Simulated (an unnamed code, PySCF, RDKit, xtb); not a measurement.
# Which structure has the formula CH2Sn?, part 2 of 2

Given the formula CH2Sn and nothing else, which arrangement of the atoms is the most stable in the gas at 298.15 K, and what are its properties?

xtb, the unnamed code and PySCF; isolated molecules.

## 13. Frequencies after a tight-binding relaxation (GFN2-xTB)

File start.xyz:

```xyz
4
c845
C      0.756488     0.197091     0.534654
Sn     1.226959    -1.717660     0.731441
H      0.726944     0.712273    -0.424844
H      0.501039     0.841786     1.374910
```

Run with:

```console
$ xtb start.xyz --gfn 2 --ohess tight
```

Standard output, cut to the lines that bear on the results:

```text
* xtb version 6.7.1
[...]
          :  # basis functions                  16          :
[...]
          :  # electrons                        10          :
[...]
          :  Hamiltonian                  GFN2-xTB          :
[...]
          :  net charge                          0          :
          :  unpaired electrons                  0          :
[...]
   *** convergence criteria satisfied after 13 iterations ***
[...]
   *** GEOMETRY OPTIMIZATION CONVERGED AFTER 5 ITERATIONS ***
[...]
   *** convergence criteria satisfied after 3 iterations ***
[...]
         ::                     SUMMARY                     ::
         :::::::::::::::::::::::::::::::::::::::::::::::::::::
         :: total energy              -5.193546830489 Eh    ::
         :: gradient norm              0.000075939111 Eh/a0 ::
         :: HOMO-LUMO gap              1.750905319520 eV    ::
         ::.................................................::
         :: SCC energy                -5.240784512145 Eh    ::
         :: -> isotropic ES            0.005121906789 Eh    ::
         :: -> anisotropic ES          0.004244591859 Eh    ::
         :: -> anisotropic XC         -0.000617327175 Eh    ::
         :: -> dispersion             -0.001504202414 Eh    ::
         :: repulsion energy           0.047237681656 Eh    ::
         :: add. restraining           0.000000000000 Eh    ::
         :: total charge               0.000000000000 e     ::
         :::::::::::::::::::::::::::::::::::::::::::::::::::::
[...]
         5        2.0000           -0.3213792              -8.7452 (HOMO)
         6                         -0.2570347              -6.9943 (LUMO)
[...]
     #   Z          covCN         q      C6AA      α(0)
     1   6          2.743    -0.227    34.060     9.556
     2  50          0.893     0.134   515.149    49.826
     3   1          0.925     0.047     2.361     2.403
     4   1          0.925     0.047     2.361     2.403
[...]
molecular dipole:
                 x           y           z       tot (Debye)
 q only:        0.094      -0.385       0.040
   full:        0.268      -1.094       0.112       2.876
molecular quadrupole (traceless):
[...]
          | TOTAL ENERGY               -5.193546830489 Eh   |
          | TOTAL ENTHALPY             -5.168589074330 Eh   |
          | TOTAL FREE ENERGY          -5.197521846165 Eh   |
          | GRADIENT NORM               0.000075942666 Eh/α |
[...]
```

## 14. Electronic excitations (TD-B3LYP/def2-SVPD)

An in-house driver calls PySCF's response routines at TD-B3LYP/def2-SVPD; it has no typed input.

Standard output:

```text
coarse grid: 18152 points
cycle   1  E = -251.7380047947  dE = -2.105e+01  |g| = 2.730e+00  |ddm| = 9.265e+00
cycle   2  E = -240.9614815967  dE =  1.078e+01  |g| = 6.214e+00  |ddm| = 1.138e+01
cycle   3  E = -253.5835229375  dE = -1.262e+01  |g| = 1.085e-01  |ddm| = 7.446e+00
cycle   4  E = -253.5875714938  dE = -4.049e-03  |g| = 3.206e-02  |ddm| = 4.095e-01
cycle   5  E = -253.5879738541  dE = -4.024e-04  |g| = 1.070e-02  |ddm| = 7.943e-02
cycle   6  E = -253.5879530758  dE =  2.078e-05  |g| = 1.451e-02  |ddm| = 2.944e-02
cycle   7  E = -253.5880222904  dE = -6.921e-05  |g| = 3.282e-04  |ddm| = 1.399e-02
cycle   8  E = -253.5880223447  dE = -5.435e-08  |g| = 5.072e-05  |ddm| = 7.569e-04
final grid: 36000 points
cycle   9  E = -253.5880359869  dE = -8.808e-10  |g| = 9.181e-05  |ddm| = 8.449e-04
cycle  10  E = -253.5880359696  dE =  1.725e-08  |g| = 2.427e-04  |ddm| = 3.498e-04
cycle  11  E = -253.5880359895  dE = -1.990e-08  |g| = 1.148e-05  |ddm| = 2.588e-04
cycle  12  E = -253.5880359896  dE = -5.565e-11  |g| = 1.405e-06  |ddm| = 1.929e-05
converged SCF energy = -253.5880359896

Static polarisability (au): isotropic 60.598, principal 47.787 53.165 80.842

Singlet excitations
state   eV       nm        f      main configurations
  1   1.5914    779.1   0.00000   H->L 1.00
  2   3.2375    383.0   0.02831   H-1->L 0.99
  3   4.2062    294.8   0.14717   H->L+1 0.92
  4   4.5029    275.3   0.03143   H-1->L+1 0.97
  5   5.0911    243.5   0.12761   H->L+2 0.95
  6   5.4539    227.3   0.01433   H->L+3 0.96
  7   6.6694    185.9   0.00035   H-1->L+2 0.93
  8   6.7600    183.4   0.12429   H->L+5 0.97

Triplet excitations (Tamm-Dancoff, eV): 1.2690 1.9535 2.3665
```

The roots found:

```
excited state  energy (eV)  strength
            1        1.591    0.0000
            2        3.237    0.0283
            3        4.206    0.1472
            4        4.503    0.0314
            5        5.091    0.1276
            6        5.454    0.0143
            7        6.669    0.0003
            8        6.760    0.1243
```

## 15. The cation at the same geometry (PBE0/def2-TZVPD)

File input.yaml:

```yaml
crystal:
  periodic: [false, false, false]
  atoms:
    - symbol: C
      position_ang: [0.756488, 0.197091, 0.534654]
    - symbol: Sn
      position_ang: [1.226959, -1.717660, 0.731441]
    - symbol: H
      position_ang: [0.726944, 0.712273, -0.424844]
    - symbol: H
      position_ang: [0.501039, 0.841786, 1.374910]
basis:
  gaussian:
    orbitals: def2-TZVPD
total_charge: 1
magnetization:
  spin_polarized: true
  initial_magnetization: 1
hamiltonian:
  xc: {name: PBE0}
```

Run with:

```console
$ dft run input.yaml --threads 1 --pin off --max-ram 2610MiB --events-out events.jsonl --progress --plain --runs-dir runs
```

Standard output:

```text
Warning: RAYON_NUM_THREADS=1 ignored (pool sized by the plan → 1); use --threads N
[... 2 set-up lines as earlier in the session ...]
  parameter a = 0.25
  parameter kappa = 0.804
  parameter beta = 0.06672455060314922
  exchange = (1 - a)*pbe_x(kappa = kappa, mu = beta*pi^2/3) + a*exact_x
  correlation = pbe_c(beta = beta)
764 factors; their error is unknown
mean field evaluation 1: about -6861.7447 eV, gradient 7.1e1 eV
mean field evaluation 2: about -6723.6691 eV, gradient 1.3e2 eV
mean field evaluation 4: about -6889.8445 eV, gradient 1.3e1 eV
mean field evaluation 8: about -6890.6997 eV, gradient 2.4e-1 eV
mean field evaluation 16: about -6890.7743 eV, gradient 2.7e-5 eV
mean field evaluation 32: about -6890.3887 eV, gradient 6.7e0 eV
mean field -6890.77428982 eV, -253.2312844163 hartree, gradient 2.7e-5 eV, S^2 0.753826; 2 other end points of the search recorded, 0 dependent functions left out
reference -6890.77431588 eV, -253.2312853740 hartree; 15, 14 occupied and 96, 97 virtual orbitals, 764 factors
Total energy: -6890.77431588 eV, -253.2312853740 hartree
```

Run time: 9 s. Hardware: 1 thread of Arm Neoverse V1, shared host.

Difference from the parent: 7.67 eV.

## 16. The anion at the same geometry (PBE0/def2-TZVPD)

File input.yaml:

```yaml
crystal:
  periodic: [false, false, false]
  atoms:
    - {symbol: C, position_ang: [0.756488, 0.197091, 0.534654]}
    - {symbol: Sn, position_ang: [1.226959, -1.717660, 0.731441]}
    - {symbol: H, position_ang: [0.726944, 0.712273, -0.424844]}
    - {symbol: H, position_ang: [0.501039, 0.841786, 1.374910]}
basis:
  gaussian:
    orbitals: def2-TZVPD
total_charge: -1
magnetization:
  spin_polarized: true
  initial_magnetization: 1
hamiltonian:
  xc: pbe0
scf:
  lower_state_search: "off"
```

Run with:

```console
$ dft run input.yaml --threads 1 --pin off --max-ram 2610MiB --events-out events.jsonl --progress --plain --runs-dir runs
```

Standard output, cut to the lines that bear on the results:

```text
Warning: RAYON_NUM_THREADS=1 ignored (pool sized by the plan → 1); use --threads N
[... 2 set-up lines as earlier in the session ...]
[...]
764 factors; their error is unknown
[...]
mean field -6899.36923827 eV, -253.5471429459 hartree, gradient 2.8e-6 eV, S^2 0.778724; 0 other end points of the search recorded, 0 dependent functions left out
reference -6899.36926536 eV, -253.5471439414 hartree; 16, 15 occupied and 95, 96 virtual orbitals, 764 factors
Total energy: -6899.36926536 eV, -253.5471439414 hartree
Checks for a lower state left out: stability, starts, cluster_reference, orbital_swaps, neighbouring_geometries, increment
```

It took 2.8 s on 1 thread of Arm Neoverse V1, shared host.

Parent less the species with the added electron: 0.93 eV.

## 17. The triplet at the same geometry (PBE0/def2-TZVPD)

input.yaml: that of step 16 with these lines changed.

```diff
@@ -8,11 +8,4 @@
 basis:
-  gaussian:
-    orbitals: def2-TZVPD
-total_charge: -1
-magnetization:
-  spin_polarized: true
-  initial_magnetization: 1
-hamiltonian:
-  xc: pbe0
-scf:
-  lower_state_search: "off"
+  gaussian: {orbitals: def2-TZVPD}
+hamiltonian: {xc: {name: PBE0}}
+magnetization: {spin_polarized: true, initial_magnetization: 2}
```

Run with:

```console
$ dft run input.yaml --threads 1 --pin off --max-ram 2610MiB --events-out events.jsonl --progress --plain --runs-dir runs
```

Standard output, cut to the lines that bear on the results:

```text
Warning: RAYON_NUM_THREADS=1 ignored (pool sized by the plan → 1); use --threads N
[... 7 set-up lines as earlier in the session ...]
764 factors; their error is unknown
mean field evaluation 1: about -6884.5097 eV, gradient 4.7e1 eV
mean field evaluation 2: about -6828.8462 eV, gradient 9.4e1 eV
mean field evaluation 4: about -6896.0132 eV, gradient 3.9e0 eV
mean field evaluation 8: about -6896.0805 eV, gradient 1.7e-1 eV
mean field evaluation 16: about -6896.1566 eV, gradient 1.3e-2 eV
mean field evaluation 32: about -6884.5097 eV, gradient 4.7e1 eV
mean field -6897.33241230 eV, -253.4722909721 hartree, gradient 3.1e-5 eV, S^2 2.007809; 4 other end points of the search recorded, 0 dependent functions left out
reference -6897.33244291 eV, -253.4722920971 hartree; 16, 14 occupied and 95, 97 virtual orbitals, 764 factors
Total energy: -6897.33244291 eV, -253.4722920971 hartree
```

It took 11 s on 1 thread of Arm Neoverse V1, shared host.

It lies 1.11 eV above the singlet.

## 18. Stability of the closed-shell solution (PBE0/def2-SVP)

File input.py:

```python
from pyscf import gto, dft

molecule = gto.M(
    atom=[
    ('C', (0.756488, 0.197091, 0.534654)),
    ('Sn', (1.226959, -1.717660, 0.731441)),
    ('H', (0.726944, 0.712273, -0.424844)),
    ('H', (0.501039, 0.841786, 1.374910)),
],
    charge=0,
    ecp={'Sn': 'def2-svp'},
    verbose=3,
    basis='def2-svp',
    max_memory=1860,
    spin=0,
)

myscf = dft.RKS(molecule, xc='pbe0')
myscf = myscf.density_fit(auxbasis='def2-universal-jkfit')
myscf.max_cycle = 100
myscf.grids.level = 3
myscf.kernel()
if not myscf.converged:
    myscf = myscf.newton().run(myscf.mo_coeff, myscf.mo_occ)

energy = myscf.e_tot
print('E = %.10f Eh' % energy)
mo_i, mo_e, stable_i, stable_e = myscf.stability(internal=True, external=True, return_status=True)
print('stable: internal', stable_i, 'external', stable_e)
```

Run with:

```console
$ OMP_NUM_THREADS=1 python input.py
```

Standard output:

```text
converged SCF energy = -253.460120699204
E = -253.4601206992 Eh
<class 'pyscf.df.df_jk.DFRKS'> wavefunction is stable in the internal stability analysis
<class 'pyscf.df.df_jk.DFRKS'> wavefunction is stable in the real -> complex stability analysis
<class 'pyscf.df.df_jk.DFRKS'> wavefunction is stable in the RHF/RKS -> UHF/UKS stability analysis
stable: internal True external True
```

## 19. What came out

This closing draws on all 2 parts.

```
                                                    quantity                                                                   value
                                      lowest structure found                                                [CH2]=[Sn], singlet, C2v
                                               next finalist                         [CH2][Sn] ‡, triplet, 24.5 kcal/mol higher in G
                   share at equilibrium, among the finalists                                                                 100.0 %
                                                      funnel  15 starts, 5 minima at GFN2-xTB, 6 screening runs, 3 relaxed, 3 ranked
harmonic wavenumbers, lowest and highest (PBE0-D4/def2-TZVP)                                                       416 and 3198 cm⁻¹
                         rotational constants, same geometry                                              10.11, 0.3107, 0.3014 cm⁻¹
                             dipole moment (PBE0/def2-TZVPD)                                                                  1.08 D
                               HOMO energy (PBE0/def2-TZVPD)                                                                -5.78 eV
                               LUMO energy (PBE0/def2-TZVPD)                                                                -2.65 eV
                             HOMO–LUMO gap (PBE0/def2-TZVPD)                                                                 3.13 eV
                      lowest excitation (TD-B3LYP/def2-SVPD)                                                     1.59 eV (f = 0.000)
                strongest of the states computed, same level                                                     4.21 eV (f = 0.147)
         lowest triplet excitation, same level, Tamm-Dancoff                                                                 1.27 eV
                                  vertical ionisation energy                                                                 7.67 eV
                                  vertical electron affinity                                                                 0.93 eV
                               vertical triplet less singlet                                                                +1.11 eV
```

`[CH2]=[Sn]` comes out lowest. Among the finalists first place is clear (24.5 kcal/mol); structures outside the list aren't covered. r2SCAN-D4/def2-SVP, PBE0-D4/def2-TZVP and MP2/def2-TZVPP already put its bonding pattern lowest among the structures in one piece; HF/STO-3G and HF/def2-TZVPP favour the triplet [CH2][Sn] ‡. A large T1 diagnostic among the finalists warns that one reference determinant may not suffice. It concerns: the finalist [CH]#[SnH] (singlet). Spin-orbit coupling, which matters for elements this heavy, is left out. The search is not exhaustive (a finite list of starts, one conformer a finalist), so a lower isomer can't be ruled out. The lowest isomer need not be the one that is made and kept in a bottle, which depends on barriers.

‡ marks the bonded skeleton alone, with all bonds drawn single: no Lewis structure was assigned that passes a check against the bond lengths.
